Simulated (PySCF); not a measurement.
# [F2V(mu-O)2VF2]2-: magnetic exchange

Aim: compute the magnetic exchange of [F2V(mu-O)2VF2]2-.

Computed with PySCF 2.14.0 and routines of our own; the level stands in each step. Atoms count from 0.

### 1 The starting structure

8 atoms, charge -2, high-spin multiplicity 5; geometry from: idealised, bond lengths from ionic radii.

The system (edge-sharing dimer): [F2V(mu-O)2VF2]2-. The metals (V(III), V(III)) are 2.54 Å apart; the bridge angle is 94°; the spin sites are atom 0 (2 unpaired) and atom 1 (2 unpaired).

### 2 Magnetic exchange: B3LYP/def2-SVP in water

What the job is given:

```
{"job": {"kind": "bs", "xc": "B3LYP", "basis": "def2-SVP", "grid": 1, "solvent": "water"}, "charge": -2, "high_spin_multiplicity": 5, "spin_sites": [[[0], 2], [[1], 2]]}
V     -1.243500     0.000000    -0.252400
V      1.254800     0.000000     0.188200
O      0.044500     1.205300    -0.252400
O      0.044500    -1.205300    -0.252400
F     -2.262800     0.000000     1.267500
F     -2.262800    -0.000000    -1.772200
F      2.732500    -0.000000    -0.891400
F      1.692900     0.000000     1.965000
```

Method: B3LYP/def2-SVP high-spin and broken-symmetry single points, IEF-PCM water.

On the command line:

```
$ OMP_NUM_THREADS=1 python exch_run.py task.json out
```

One launch serves the whole session: the jobs run in the order shown.

The program printed:

```text
high-spin state, multiplicity 5
final grid: 46680 points
cycle   1  E = -2437.3035319946  dE = -5.821e-02  |g| = 1.191e+00  |ddm| = 2.780e+00
cycle   2  E = -2434.7866589417  dE =  2.517e+00  |g| = 2.810e+00  |ddm| = 3.749e+00
cycle   3  E = -2437.4126595924  dE = -2.626e+00  |g| = 7.839e-01  |ddm| = 2.211e+00
cycle   4  E = -2437.7185901857  dE = -3.059e-01  |g| = 3.911e-01  |ddm| = 2.703e+00
cycle   5  E = -2437.7660133018  dE = -4.742e-02  |g| = 2.518e-01  |ddm| = 4.247e-01
cycle   6  E = -2437.7885757109  dE = -2.256e-02  |g| = 1.273e-01  |ddm| = 2.827e-01
cycle   7  E = -2437.7951922820  dE = -6.617e-03  |g| = 5.773e-02  |ddm| = 1.223e-01
cycle   8  E = -2437.7973474557  dE = -2.155e-03  |g| = 8.639e-03  |ddm| = 8.792e-02
cycle   9  E = -2437.7974827954  dE = -1.353e-04  |g| = 4.625e-03  |ddm| = 2.640e-02
cycle  10  E = -2437.7975834543  dE = -1.007e-04  |g| = 2.895e-03  |ddm| = 3.268e-02
cycle  11  E = -2437.7976103355  dE = -2.688e-05  |g| = 2.277e-03  |ddm| = 1.507e-02
cycle  12  E = -2437.7976276348  dE = -1.730e-05  |g| = 8.565e-04  |ddm| = 1.882e-02
cycle  13  E = -2437.7976291686  dE = -1.534e-06  |g| = 4.464e-04  |ddm| = 5.527e-03
cycle  14  E = -2437.7976294470  dE = -2.785e-07  |g| = 1.470e-04  |ddm| = 1.777e-03
cycle  15  E = -2437.7976294719  dE = -2.487e-08  |g| = 1.357e-04  |ddm| = 5.247e-04
cycle  16  E = -2437.7976294868  dE = -1.491e-08  |g| = 5.234e-05  |ddm| = 2.912e-04
cycle  17  E = -2437.7976294926  dE = -5.737e-09  |g| = 3.685e-05  |ddm| = 1.590e-04
converged SCF energy = -2437.7976294926

broken-symmetry state, M_S = 0, start: spins of the second site flipped
final grid: 46680 points
cycle   1  E = -2437.7991832455  dE = -9.091e-03  |g| = 1.211e-02  |ddm| = 2.197e-01
cycle   2  E = -2437.7996280650  dE = -4.448e-04  |g| = 6.151e-03  |ddm| = 5.026e-02
cycle   3  E = -2437.7996451890  dE = -1.712e-05  |g| = 9.249e-03  |ddm| = 1.572e-02
cycle   4  E = -2437.7996808739  dE = -3.568e-05  |g| = 2.579e-03  |ddm| = 9.417e-03
cycle   5  E = -2437.7996848372  dE = -3.963e-06  |g| = 8.885e-04  |ddm| = 3.719e-03
cycle   6  E = -2437.7996853113  dE = -4.742e-07  |g| = 5.565e-04  |ddm| = 1.435e-03
cycle   7  E = -2437.7996855066  dE = -1.953e-07  |g| = 1.194e-04  |ddm| = 8.401e-04
cycle   8  E = -2437.7996855594  dE = -5.282e-08  |g| = 8.394e-05  |ddm| = 5.759e-04
cycle   9  E = -2437.7996855880  dE = -2.864e-08  |g| = 5.935e-05  |ddm| = 4.806e-04
cycle  10  E = -2437.7996855999  dE = -1.183e-08  |g| = 3.698e-05  |ddm| = 2.894e-04
cycle  11  E = -2437.7996856092  dE = -9.282e-09  |g| = 2.828e-05  |ddm| = 3.627e-04
converged SCF energy = -2437.7996856092

<S^2> high spin = 6.0112, broken symmetry = 1.9350
E(HS) - E(BS) = 451.27 cm-1
J_noodleman = -112.82 cm-1
J_unprojected = -75.21 cm-1
J_yamaguchi = -110.71 cm-1
```

Wall time 46 s (1 thread of Arm Neoverse N1, shared host).

Key values:

```tsv
quantity	value
J (Yamaguchi)	-111 cm⁻¹
low less high spin, projected	-1.9 kcal/mol
```

Mulliken spin populations of the high-spin state:

```tsv
atom	value (e)
V0	1.91
V1	1.91
O2	0.07
O3	0.07
F4	0.01
F5	0.01
F6	0.01
F7	0.01
```

### 3 Magnetic exchange: CASSCF and SC-NEVPT2/def2-SVP (4,4) in water

What the job is given:

```
{"job": {"kind": "cas", "xc": "B3LYP", "basis": "def2-SVP", "grid": 1, "active": "magnetic", "zfs": false, "npt": 3, "solvent": "water"}, "charge": -2, "high_spin_multiplicity": 5, "spin_sites": [[[0], 2], [[1], 2]]}
V     -1.243500     0.000000    -0.252400
V      1.254800     0.000000     0.188200
O      0.044500     1.205300    -0.252400
O      0.044500    -1.205300    -0.252400
F     -2.262800     0.000000     1.267500
F     -2.262800    -0.000000    -1.772200
F      2.732500    -0.000000    -0.891400
F      1.692900     0.000000     1.965000
```

With the program's defaults for keys left out, this is: CASSCF and SC-NEVPT2/def2-SVP spin states, IEF-PCM water.

The program printed:

```text
start orbitals: natural orbitals of the high-spin B3LYP determinant (converged)
active space: 4 electrons in 4 orbitals, 48 closed; orbitals optimised for multiplicities 5 3 1
macro   0  E = -2433.0076976901  dE =  0.000e+00  |g| = 1.202e+00
macro   1  E = -2433.1313218176  dE = -1.236e-01  |g| = 5.036e-01
macro   2  E = -2433.1526585945  dE = -2.134e-02  |g| = 3.117e-01
macro   3  E = -2433.1566236148  dE = -3.965e-03  |g| = 7.799e-02
macro   4  E = -2433.1571518903  dE = -5.283e-04  |g| = 2.757e-02
macro   5  E = -2433.1574528042  dE = -3.009e-04  |g| = 3.109e-02
macro   6  E = -2433.1578353035  dE = -3.825e-04  |g| = 3.369e-02
macro   7  E = -2433.1580594148  dE = -2.241e-04  |g| = 2.281e-02
macro   8  E = -2433.1581460594  dE = -8.664e-05  |g| = 7.968e-03
macro   9  E = -2433.1581600464  dE = -1.399e-05  |g| = 3.503e-03
macro  10  E = -2433.1581624796  dE = -2.433e-06  |g| = 1.627e-03
macro  11  E = -2433.1581636350  dE = -1.155e-06  |g| = 1.222e-03
macro  12  E = -2433.1581648974  dE = -1.262e-06  |g| = 1.688e-03
macro  13  E = -2433.1581662479  dE = -1.351e-06  |g| = 1.807e-03
macro  14  E = -2433.1581671816  dE = -9.337e-07  |g| = 1.141e-03
macro  15  E = -2433.1581674438  dE = -2.622e-07  |g| = 5.960e-04
macro  16  E = -2433.1581675795  dE = -1.356e-07  |g| = 4.567e-04
macro  17  E = -2433.1581676282  dE = -4.870e-08  |g| = 3.077e-04
macro  18  E = -2433.1581676974  dE = -6.926e-08  |g| = 3.475e-04
macro  19  E = -2433.1581677287  dE = -3.127e-08  |g| = 2.208e-04
CASSCF converged, mean energy = -2433.1581677287
2S+1 = 5  root 0  E(CAS) = -2433.15773388  E(NEVPT2) = -2434.79186369  occupations 1.000 1.000 1.000 1.000
2S+1 = 3  root 0  E(CAS) = -2433.15831721  E(NEVPT2) = -2434.79361914  occupations 1.089 1.006 0.994 0.911
2S+1 = 1  root 0  E(CAS) = -2433.15845210  E(NEVPT2) = -2434.79427490  occupations 1.124 1.011 0.989 0.876
```

Wall time 18 s (1 thread of Arm Neoverse N1, shared host).

The solvent's field is frozen at that of the high-spin determinant; only differences between these total energies have meaning.

From this job:

```tsv
quantity	value
J (CASSCF)	-32 cm⁻¹
J (NEVPT2)	-96 cm⁻¹
low less high spin (NEVPT2)	-1.5 kcal/mol
diradical index y0	0.99
```

### 4 Magnetic exchange: LC-wPBE/def2-SVP in water

What the job is given:

```
{"job": {"kind": "bs", "xc": "LC-wPBE", "basis": "def2-SVP", "grid": 1, "solvent": "water"}, "charge": -2, "high_spin_multiplicity": 5, "spin_sites": [[[0], 2], [[1], 2]]}
V     -1.243500     0.000000    -0.252400
V      1.254800     0.000000     0.188200
O      0.044500     1.205300    -0.252400
O      0.044500    -1.205300    -0.252400
F     -2.262800     0.000000     1.267500
F     -2.262800    -0.000000    -1.772200
F      2.732500    -0.000000    -0.891400
F      1.692900     0.000000     1.965000
```

With the program's defaults for keys left out, this is: LC-wPBE/def2-SVP high-spin and broken-symmetry single points, IEF-PCM water.

The program printed:

```text
high-spin state, multiplicity 5
final grid: 46680 points
cycle   1  E = -2437.0865616276  dE = -5.989e-03  |g| = 3.230e-02  |ddm| = 1.434e-01
cycle   2  E = -2437.0870592305  dE = -4.976e-04  |g| = 2.779e-02  |ddm| = 6.088e-02
cycle   3  E = -2437.0874011308  dE = -3.419e-04  |g| = 1.218e-02  |ddm| = 2.684e-02
cycle   4  E = -2437.0875013193  dE = -1.002e-04  |g| = 3.504e-03  |ddm| = 1.443e-02
cycle   5  E = -2437.0875359148  dE = -3.460e-05  |g| = 1.662e-03  |ddm| = 1.283e-02
cycle   6  E = -2437.0875451368  dE = -9.222e-06  |g| = 1.175e-03  |ddm| = 6.461e-03
cycle   7  E = -2437.0875500621  dE = -4.925e-06  |g| = 4.848e-04  |ddm| = 5.457e-03
cycle   8  E = -2437.0875513115  dE = -1.249e-06  |g| = 3.874e-04  |ddm| = 2.241e-03
cycle   9  E = -2437.0875526613  dE = -1.350e-06  |g| = 2.754e-04  |ddm| = 3.018e-03
cycle  10  E = -2437.0875537368  dE = -1.076e-06  |g| = 1.622e-04  |ddm| = 3.508e-03
cycle  11  E = -2437.0875537013  dE =  3.552e-08  |g| = 5.435e-05  |ddm| = 3.513e-03
cycle  12  E = -2437.0875538665  dE = -1.652e-07  |g| = 4.557e-05  |ddm| = 4.587e-04
cycle  13  E = -2437.0875538714  dE = -4.944e-09  |g| = 2.704e-05  |ddm| = 1.797e-04
converged SCF energy = -2437.0875538714

broken-symmetry state, M_S = 0, start: spins of the second site flipped
final grid: 46680 points
cycle   1  E = -2437.0877905935  dE = -6.221e-03  |g| = 2.093e-02  |ddm| = 1.167e-01
cycle   2  E = -2437.0889157470  dE = -1.125e-03  |g| = 9.843e-03  |ddm| = 5.206e-02
cycle   3  E = -2437.0892811347  dE = -3.654e-04  |g| = 4.102e-03  |ddm| = 4.140e-02
cycle   4  E = -2437.0893041692  dE = -2.303e-05  |g| = 3.251e-03  |ddm| = 8.857e-03
cycle   5  E = -2437.0893145188  dE = -1.035e-05  |g| = 7.541e-04  |ddm| = 6.122e-03
cycle   6  E = -2437.0893158504  dE = -1.332e-06  |g| = 4.411e-04  |ddm| = 1.941e-03
cycle   7  E = -2437.0893165969  dE = -7.465e-07  |g| = 3.052e-04  |ddm| = 1.756e-03
cycle   8  E = -2437.0893168963  dE = -2.994e-07  |g| = 2.200e-04  |ddm| = 9.938e-04
cycle   9  E = -2437.0893173833  dE = -4.870e-07  |g| = 1.138e-04  |ddm| = 2.342e-03
cycle  10  E = -2437.0893174866  dE = -1.032e-07  |g| = 7.876e-05  |ddm| = 9.169e-04
cycle  11  E = -2437.0893175281  dE = -4.156e-08  |g| = 6.367e-05  |ddm| = 5.098e-04
cycle  12  E = -2437.0893175631  dE = -3.500e-08  |g| = 4.805e-05  |ddm| = 5.302e-04
cycle  13  E = -2437.0893175831  dE = -1.996e-08  |g| = 3.355e-05  |ddm| = 4.121e-04
cycle  14  E = -2437.0893175976  dE = -1.454e-08  |g| = 2.600e-05  |ddm| = 4.627e-04
cycle  15  E = -2437.0893176018  dE = -4.223e-09  |g| = 1.197e-05  |ddm| = 2.712e-04
converged SCF energy = -2437.0893176018

<S^2> high spin = 6.0104, broken symmetry = 1.9679
E(HS) - E(BS) = 387.09 cm-1
J_noodleman = -96.77 cm-1
J_unprojected = -64.52 cm-1
J_yamaguchi = -95.76 cm-1
```

It took 38 s on 1 thread of Arm Neoverse N1, shared host.

From this job:

```tsv
quantity	value
J (Yamaguchi)	-96 cm⁻¹
low less high spin, projected	-1.6 kcal/mol
```

### 5 Magnetic exchange: LDA/def2-SVP in water

Settings changed since step 4:

```diff
@@ -1,2 +1,2 @@
-{"job": {"kind": "bs", "xc": "LC-wPBE", "basis": "def2-SVP", "grid": 1, "solvent": "water"}, "charge": -2, "high_spin_multiplicity": 5, "spin_sites": [[[0], 2], [[1], 2]]}
+{"job": {"kind": "bs", "xc": "LDA", "basis": "def2-SVP", "grid": 1, "solvent": "water"}, "charge": -2, "high_spin_multiplicity": 5, "spin_sites": [[[0], 2], [[1], 2]]}
 V     -1.243500     0.000000    -0.252400
```

With the program's defaults for keys left out, this is: LDA/def2-SVP high-spin and broken-symmetry single points, IEF-PCM water.

The program printed:

```text
high-spin state, multiplicity 5
final grid: 46680 points
cycle   1  E = -2429.5527242413  dE =  1.428e-01  |g| = 1.059e+00  |ddm| = 2.855e+00
cycle   2  E = -2427.5424197358  dE =  2.010e+00  |g| = 2.351e+00  |ddm| = 9.884e+00
cycle   3  E = -2429.5537812693  dE = -2.011e+00  |g| = 9.208e-01  |ddm| = 9.310e+00
cycle   4  E = -2428.2753674793  dE =  1.278e+00  |g| = 1.741e+00  |ddm| = 2.489e+00
cycle   5  E = -2429.9314175733  dE = -1.656e+00  |g| = 2.822e-01  |ddm| = 1.740e+00
cycle   6  E = -2429.7531816024  dE =  1.782e-01  |g| = 6.524e-01  |ddm| = 1.775e+00
cycle   7  E = -2429.9631801149  dE = -2.100e-01  |g| = 1.602e-01  |ddm| = 1.465e+00
cycle   8  E = -2429.9495700061  dE =  1.361e-02  |g| = 2.070e-01  |ddm| = 1.324e+00
cycle   9  E = -2429.9716907635  dE = -2.212e-02  |g| = 8.731e-02  |ddm| = 1.343e+00
cycle  10  E = -2429.9742897287  dE = -2.599e-03  |g| = 4.062e-02  |ddm| = 2.403e-01
[... 15 cycles left out ...]
cycle  26  E = -2429.9667598825  dE =  1.577e-05  |g| = 1.039e-01  |ddm| = 3.903e-02
cycle  27  E = -2429.9667687091  dE = -8.827e-06  |g| = 1.039e-01  |ddm| = 6.048e-04
cycle  28  E = -2429.9667272502  dE =  4.146e-05  |g| = 1.042e-01  |ddm| = 3.167e-02
cycle  29  E = -2429.9751398505  dE = -8.413e-03  |g| = 1.055e-02  |ddm| = 1.355e+00
cycle  30  E = -2429.9751666684  dE = -2.682e-05  |g| = 7.259e-03  |ddm| = 1.501e-02
cycle  31  E = -2429.9751674456  dE = -7.772e-07  |g| = 7.239e-03  |ddm| = 3.792e-02
cycle  32  E = -2429.9668798154  dE =  8.288e-03  |g| = 1.030e-01  |ddm| = 1.353e+00
cycle  33  E = -2429.9715681837  dE = -4.688e-03  |g| = 6.890e-02  |ddm| = 7.743e-01
cycle  34  E = -2429.9669303091  dE =  4.638e-03  |g| = 1.026e-01  |ddm| = 9.542e-01
cycle  35  E = -2429.9751614925  dE = -8.231e-03  |g| = 7.803e-03  |ddm| = 1.349e+00
SCF not converged, last energy = -2429.9751614925
restart with level shift 0.3
final grid: 46680 points
cycle   1  E = -2429.4272988906  dE =  2.682e-01  |g| = 1.190e+00  |ddm| = 2.688e+00
cycle   2  E = -2428.0823368015  dE =  1.345e+00  |g| = 2.421e+00  |ddm| = 2.025e+00
cycle   3  E = -2429.7676567061  dE = -1.685e+00  |g| = 7.660e-01  |ddm| = 9.186e-01
cycle   4  E = -2429.9399779054  dE = -1.723e-01  |g| = 2.844e-01  |ddm| = 3.629e-01
cycle   5  E = -2429.9694635428  dE = -2.949e-02  |g| = 9.484e-02  |ddm| = 1.739e-01
cycle   6  E = -2429.9737421500  dE = -4.279e-03  |g| = 2.773e-02  |ddm| = 9.001e-02
cycle   7  E = -2429.9740087123  dE = -2.666e-04  |g| = 2.505e-02  |ddm| = 4.019e-02
cycle   8  E = -2429.9743542184  dE = -3.455e-04  |g| = 1.065e-02  |ddm| = 2.758e-02
cycle   9  E = -2429.9745048249  dE = -1.506e-04  |g| = 4.983e-03  |ddm| = 2.183e-02
cycle  10  E = -2429.9746011455  dE = -9.632e-05  |g| = 4.035e-03  |ddm| = 1.926e-02
...
cycle  60  E = -2429.9751898362  dE = -1.324e-07  |g| = 9.644e-04  |ddm| = 1.446e-03
cycle  61  E = -2429.9751897546  dE =  8.161e-08  |g| = 1.293e-03  |ddm| = 1.361e-03
cycle  62  E = -2429.9751905017  dE = -7.471e-07  |g| = 8.579e-04  |ddm| = 1.313e-03
cycle  63  E = -2429.9751911374  dE = -6.357e-07  |g| = 3.168e-04  |ddm| = 1.453e-03
cycle  64  E = -2429.9751913689  dE = -2.315e-07  |g| = 4.719e-04  |ddm| = 1.377e-03
cycle  65  E = -2429.9751916940  dE = -3.251e-07  |g| = 2.447e-04  |ddm| = 1.305e-03
cycle  66  E = -2429.9751919178  dE = -2.238e-07  |g| = 2.552e-04  |ddm| = 1.186e-03
cycle  67  E = -2429.9751921035  dE = -1.857e-07  |g| = 3.087e-04  |ddm| = 1.149e-03
cycle  68  E = -2429.9751922488  dE = -1.453e-07  |g| = 3.929e-04  |ddm| = 1.043e-03
cycle  69  E = -2429.9751924287  dE = -1.799e-07  |g| = 3.255e-04  |ddm| = 9.779e-04
cycle  70  E = -2429.9751926110  dE = -1.822e-07  |g| = 2.326e-04  |ddm| = 9.653e-04
SCF not converged, last energy = -2429.9751926110

broken-symmetry state, M_S = 0, start: spins of the second site flipped
final grid: 46680 points
cycle   1  E = -2429.9537550527  dE = -7.308e-03  |g| = 1.529e-01  |ddm| = 1.625e+00
cycle   2  E = -2429.1127001119  dE =  8.411e-01  |g| = 1.004e+00  |ddm| = 2.942e+00
cycle   3  E = -2429.4359982079  dE = -3.233e-01  |g| = 1.011e+00  |ddm| = 2.894e+00
cycle   4  E = -2429.9362235357  dE = -5.002e-01  |g| = 2.706e-01  |ddm| = 1.318e+00
cycle   5  E = -2429.9141106456  dE =  2.211e-02  |g| = 3.602e-01  |ddm| = 4.206e-01
cycle   6  E = -2429.8972338458  dE =  1.688e-02  |g| = 4.094e-01  |ddm| = 4.672e-02
cycle   7  E = -2429.9294640004  dE = -3.223e-02  |g| = 3.088e-01  |ddm| = 2.316e-01
cycle   8  E = -2429.9519357095  dE = -2.247e-02  |g| = 2.164e-01  |ddm| = 1.169e-01
cycle   9  E = -2429.9708999353  dE = -1.896e-02  |g| = 8.822e-02  |ddm| = 1.568e-01
cycle  10  E = -2429.9745310637  dE = -3.631e-03  |g| = 2.835e-02  |ddm| = 1.575e-01
cycle  11  E = -2429.9739823872  dE =  5.487e-04  |g| = 4.117e-02  |ddm| = 7.150e-02
cycle  12  E = -2429.9748089450  dE = -8.266e-04  |g| = 8.743e-03  |ddm| = 5.534e-02
cycle  13  E = -2429.9748334683  dE = -2.452e-05  |g| = 4.624e-03  |ddm| = 7.014e-03
cycle  14  E = -2429.9748433221  dE = -9.854e-06  |g| = 1.404e-03  |ddm| = 5.618e-03
cycle  15  E = -2429.9748443161  dE = -9.939e-07  |g| = 3.739e-04  |ddm| = 3.084e-03
cycle  16  E = -2429.9748443106  dE =  5.503e-09  |g| = 3.629e-04  |ddm| = 7.251e-04
cycle  17  E = -2429.9748443502  dE = -3.961e-08  |g| = 2.356e-04  |ddm| = 4.145e-04
cycle  18  E = -2429.9748443719  dE = -2.171e-08  |g| = 6.571e-05  |ddm| = 3.500e-04
cycle  19  E = -2429.9748443737  dE = -1.813e-09  |g| = 3.723e-05  |ddm| = 1.688e-04
converged SCF energy = -2429.9748443737

<S^2> high spin = 6.0225, broken symmetry = 1.5097
E(HS) - E(BS) = -76.43 cm-1
J_noodleman = 19.11 cm-1
J_unprojected = 12.74 cm-1
J_yamaguchi = 16.94 cm-1
```

Wall time 50 s (1 thread of Arm Neoverse N1, shared host).

Diagnosis: the SCF of the high-spin state did not converge, so J is no result here.

(Part 1 of 2 ends here.)
